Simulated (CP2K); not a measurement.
# PM6 run of CH5B2N (SMILES NB1BC1)

What is the vertical electron affinity of CH5B2N at PM6? 

The results are computed with CP2K 2026.2.

4 further runs of the same task are left out: 4 set aside as unsound or not needed.

## Step 1: The molecule

CH5B2N: 9 atoms, total charge 0, spin state singlet. SMILES: `NB1BC1`. The coordinates come from a GFN2-xTB relaxation.

Bond lengths: N1–B2 1.381 Å, B2–B3 1.550 Å, B2–C4 1.622 Å, B3–C4 1.539 Å, N1–H5 1.007 Å, N1–H6 1.008 Å, B3–H7 1.166 Å, C4–H8 1.085 Å, C4–H9 1.086 Å. Some angles: N1–B2–B3 168.8°, N1–B2–C4 130.5°, B3–B2–C4 58.0°, B2–B3–C4 63.3°, B2–C4–B3 58.7°, B2–N1–H5 123.9°, B2–N1–H6 124.1°, B2–B3–H7 150.1°, C4–B3–H7 128.2°, B2–C4–H8 101.5°.

## Step 2: The energy at PM6

File mol.inp:

```
&FORCE_EVAL
    METHOD QS
    &DFT
        &QS
            METHOD PM6
            EPS_DEFAULT 1.0E-10
            &SE
                &COULOMB
                    CUTOFF [angstrom] 50
                    RC_RANGE [angstrom] 0
                &END COULOMB
                &EXCHANGE
                    CUTOFF [angstrom] 50
                    RC_RANGE [angstrom] 0
                &END EXCHANGE
            &END SE
        &END QS
        &POISSON
            PERIODIC NONE
            POISSON_SOLVER ANALYTIC
        &END POISSON
        &SCF
            SCF_GUESS ATOMIC
            EPS_SCF 1.0E-06
            MAX_SCF 40
            &OT
                MINIMIZER CG
                PRECONDITIONER FULL_SINGLE_INVERSE
            &END OT
            &OUTER_SCF
                EPS_SCF 1.0E-06
                MAX_SCF 10
            &END OUTER_SCF
        &END SCF
        &PRINT
            &MOMENTS
                PERIODIC F
                REFERENCE COM
                MAX_MOMENT 1
            &END MOMENTS
            &MO_CUBES
                NLUMO 3
                NHOMO -1
                WRITE_CUBE F
            &END MO_CUBES
            &HIRSHFELD OFF
            &END HIRSHFELD
        &END PRINT
    &END DFT
    &SUBSYS
        &CELL
            ABC 13.7 12.8 13.8
            PERIODIC NONE
        &END CELL
        &COORD
            SCALED T
            N    0.42413613   0.57875312   0.43019203
            B    0.48442518   0.50493594   0.47192971
            B    0.55787482   0.41721641   0.49813406
            C    0.46369161   0.42238828   0.55866884
            H    0.43394197   0.60790859   0.36308986
            H    0.36446752   0.60877422   0.46268261
            H    0.63553248   0.39122578   0.52283333
            H    0.39097774   0.39506641   0.54048696
            H    0.47146679   0.41950000   0.63691014
        &END COORD
    &END SUBSYS
&END FORCE_EVAL
&GLOBAL
    PROJECT mol
    RUN_TYPE ENERGY
    PRINT_LEVEL MEDIUM
&END GLOBAL
```

Started as:

```
OMP_NUM_THREADS=1 cp2k.psmp -i mol.inp > mol.out 2>&1
```

Log:

```text
CP2K| version string:                                       CP2K version 2026.2
[...]
 GLOBAL| Method name                                                        CP2K
[...]
 GLOBAL| Run type                                                         ENERGY
[...]
                             - Atoms:                                          9
[...]
                             - Spherical basis functions:                     21
[...]
 Number of electrons:                                                         20
[...]
     1 OT CG       0.80E-01    0.0     0.33102581       -13.6894804086 -1.37E+01
[...]
    10 OT CG       0.31E+00    0.0     0.00000062       -17.5997247979 -4.62E-11
  *** SCF run converged in    10 steps ***
  Core-core repulsion energy [eV]:                           1025.79344472459707
  Core Hamiltonian energy [eV]:                              -750.34020683546407
  Two-electron integral energy [eV]:                        -1508.73221026638066
  Electronic energy [eV]:                                   -1504.70631196865452
  Total energy [eV]:                                         -478.91286724405745
  Atomic reference energy [eV]:                               480.83761593562929
  Heat of formation [kcal/mol]:                                44.38576278305299
[...]
 SE_DIPOLE| Moment [Debye]          1.72904649      -1.53755325       0.86018985
 SE_DIPOLE| Derivative [a.u.]       0.00000000       0.00000000       0.00000000
 *** WARNING in qs_scf_post_se.F:140 :: Printing of MO cube files not ***
 *** implemented for Semi-Empirical method.                           ***
 ENERGY| Total FORCE_EVAL ( QS ) energy [hartree]            -17.599724797850310
[...]
```

Run time: 0.6 s. Hardware: 1 thread of Arm Neoverse V2, shared host.

## Step 3: The doublet anion

File qs.inp:

```
&GLOBAL
   PROJECT_NAME qs
   RUN_TYPE ENERGY
   PRINT_LEVEL MEDIUM
&END GLOBAL

&FORCE_EVAL
   METHOD Quickstep
   &DFT
      CHARGE -1
      MULTIPLICITY 2
      SPIN_POLARIZED T
      ! Quickstep
      &QS
         METHOD PM6
         EPS_DEFAULT 1.0E-10
         &SE
            &COULOMB
               CUTOFF [angstrom] 50
               RC_RANGE [angstrom] 0
            &END COULOMB
            &EXCHANGE
               CUTOFF [angstrom] 50
               RC_RANGE [angstrom] 0
            &END EXCHANGE
         &END SE
      &END QS
      &POISSON
         PERIODIC NONE
         POISSON_SOLVER ANALYTIC
      &END POISSON
      ! SCF settings
      &SCF
         SCF_GUESS ATOMIC
         EPS_SCF 1.0E-06
         MAX_SCF 30
         &OT ON
            MINIMIZER DIIS
            PRECONDITIONER FULL_ALL
         &END OT
         &OUTER_SCF
            EPS_SCF 1.0E-06
            MAX_SCF 8
         &END OUTER_SCF
      &END SCF
      ! extra output
      &PRINT
         &MOMENTS
            PERIODIC F
            REFERENCE COM
            MAX_MOMENT 1
         &END MOMENTS
         &MO_CUBES
            NLUMO 1
            NHOMO -1
            WRITE_CUBE F
         &END MO_CUBES
         &HIRSHFELD OFF
         &END HIRSHFELD
      &END PRINT
   &END DFT
   &SUBSYS
      &CELL
         ABC [angstrom] 13.7 12.8 13.8
         PERIODIC NONE
      &END CELL
      &COORD
         SCALED T
         N    0.42413613   0.57875312   0.43019203
         B    0.48442518   0.50493594   0.47192971
         B    0.55787482   0.41721641   0.49813406
         C    0.46369161   0.42238828   0.55866884
         H    0.43394197   0.60790859   0.36308986
         H    0.36446752   0.60877422   0.46268261
         H    0.63553248   0.39122578   0.52283333
         H    0.39097774   0.39506641   0.54048696
         H    0.47146679   0.41950000   0.63691014
      &END COORD
   &END SUBSYS
&END FORCE_EVAL
```

Started as:

```
OMP_NUM_THREADS=1 cp2k.psmp -i qs.inp > qs.out 2>&1
```

Log:

```text
CP2K| version string:                                       CP2K version 2026.2
[...]
 GLOBAL| Method name                                                        CP2K
[...]
 GLOBAL| Run type                                                         ENERGY
[...]
                             - Atoms:                                          9
[...]
                             - Spherical basis functions:                     21
[...]
 Number of electrons:                                                         11
[...]
     1 OT DIIS     0.15E+00    0.0     0.16588241       -13.9352523314 -1.39E+01
[...]
     9 OT DIIS     0.15E+00    0.0     0.00000088       -17.6050309143 -1.33E-09
  *** SCF run converged in     9 steps ***
  Core-core repulsion energy [eV]:                           1025.79344472459707
  Core Hamiltonian energy [eV]:                              -763.79406610684225
  Two-electron integral energy [eV]:                        -1482.11326526453240
  Electronic energy [eV]:                                   -1504.85069873910857
  Total energy [eV]:                                         -479.05725401451161
  Atomic reference energy [eV]:                               480.83761593562929
  Heat of formation [kcal/mol]:                                41.05612449289541
[...]
 SE_DIPOLE| Moment [Debye]          4.58666467      -4.02293567       0.62592048
 SE_DIPOLE| Derivative [a.u.]       0.00000000       0.00000000       0.00000000
 *** WARNING in qs_scf_post_se.F:140 :: Printing of MO cube files not ***
 *** implemented for Semi-Empirical method.                           ***
 ENERGY| Total FORCE_EVAL ( QS ) energy [hartree]            -17.605030914261562
[...]
```

Wall time 0.66 s (1 thread of Arm Neoverse V2, shared host).

## Step 4: What came out

At PM6:

| quantity | value |
| --- | --- |
| singlet CH5B2N: total energy | -17.59972 Eh |
| singlet CH5B2N: dipole moment | 2.47 D |
| singlet CH5B2N: heat of formation | 44.4 kcal/mol |
| doublet anion: total energy | -17.60503 Eh |
| doublet anion: heat of formation | 41.1 kcal/mol |
| vertical electron affinity (to the doublet anion) | 0.144 eV |

What this shows: At fixed nuclei the extra electron is bound by 0.14 eV (3.3 kcal/mol). A minimal valence basis can't be trusted even for the sign of an electron affinity.
